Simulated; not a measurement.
# BPt2: one candidate of a structure search

Where does this trial cell of BPt2 go when cell and atoms are let free?

Computed with an electronic-structure code (DFT PBE, scalar-relativistic, plane waves, PAW, unless a step's input says otherwise).

### 1 The starting structure

The structure is trigonal, space group R3m (No. 160). Conventional cell: a = 3.865 Å, b = 3.865 Å, c = 10.253 Å, α = 90.00°, β = 90.00°, γ = 120.00°. B (site symmetry 3m) has 6 Pt at 2.26 to 2.34 Å as nearest neighbours. Around Pt (site symmetry 3m) lie 3 B at 2.26 Å and 4 Pt at 2.37 to 2.46 Å. Around Pt (site symmetry 3m) lie 3 B at 2.34 Å and 4 Pt at 2.37 to 2.46 Å.

As a file:

```
B Pt
1.0
     1.93236    1.11565    3.41766
    -1.93236    1.11565    3.41766
     0.00000   -2.23129    3.41766
B Pt
1 2
Direct
  0.40061 0.40061 0.40061
  0.03236 0.03236 0.03236
  0.80119 0.80119 0.80119
```

A structure generator made this guess: random cell by space group and Wyckoff sites (R3m, No. 160). Lengths come from tabulated atomic sizes and are only a guess.

### 2 A first look at the guess

input.yaml

```yaml
crystal:
  lattice:
    - [1.93235573, 1.1156461, 3.41765743]
    - [-1.93235573, 1.1156461, 3.41765743]
    - [0.0, -2.2312922, 3.41765743]
  atoms:
    - { symbol: B, position: [0.40061009, 0.40061009, 0.40061009] }
    - { symbol: Pt, position: [0.03236312, 0.03236312, 0.03236312] }
    - { symbol: Pt, position: [0.8011893, 0.8011893, 0.8011893] }
basis:
  ecutwfc: 420
kpoints:
  mp_grid: { grid: [6, 6, 6] }
hamiltonian:
  xc: pbe
scf:
  occupations: { method: gaussian, width: 0.1 }
  lower_state_search: "off"
output:
  forces: true
  stress: true
  eigenvalues: true
```

Run with:

```bash
dft run input.yaml --threads 1 --pin off --max-ram 2560MiB --backend cpu --events-out ev --progress --plain --runs-dir out
```

Output, shortened:

```text
[...]
SCF converged after 6 iterations
Free energy (F): -25199.830295 eV
[...]
E sigma→0 (E₀):  -25199.829321 eV
Entropy (-TS):   -0.001948 eV (-0.649 meV/atom)
Fermi energy:    17.040780 eV
[...]
--- Forces (eV/Å), atoms counted from 1 ---
  atom   1  B      0.00000000     0.00000000     0.38377319
  atom   2  Pt    -0.00000000     0.00000000    -0.18013053
  atom   3  Pt     0.00000000    -0.00000000    -0.20364927
[...]
--- Stress (GPa, compression-positive) ---
       15.301536      -0.000000       0.000000
        0.000000      15.301536       0.000000
       -0.000000       0.000000      41.221805
  P = ⅓ Tr σ = 23.9416 GPa (239.416 kbar)
--- Band table (eV; the first three rows and the last of 32) ---
  k-point 0: bands = ["-81.9195", "-81.6673", "-36.4860", "-36.2758", "-36.2758", "-35.8260", "-35.8260", "-35.7493", "6.0951", "10.3430", "10.3430", "11.6259", "11.6259", "11.7746", "13.0558", "14.1038", "14.1038", "16.4029", "16.4029", "19.5480", "21.2488", "22.8713", "22.8713", "24.7978"]
[...]
```

Wall time 1.4 s (1 thread of Intel Xeon 6975P-C (Granite Rapids), shared host); peak memory 0.35 GiB.

From the probe: pressure 23.9 GPa, largest force 0.38 eV/Å, gap on this mesh none (metal). A guess like this is first relaxed loosely on the coarse mesh.

[end of part 1 of 3]
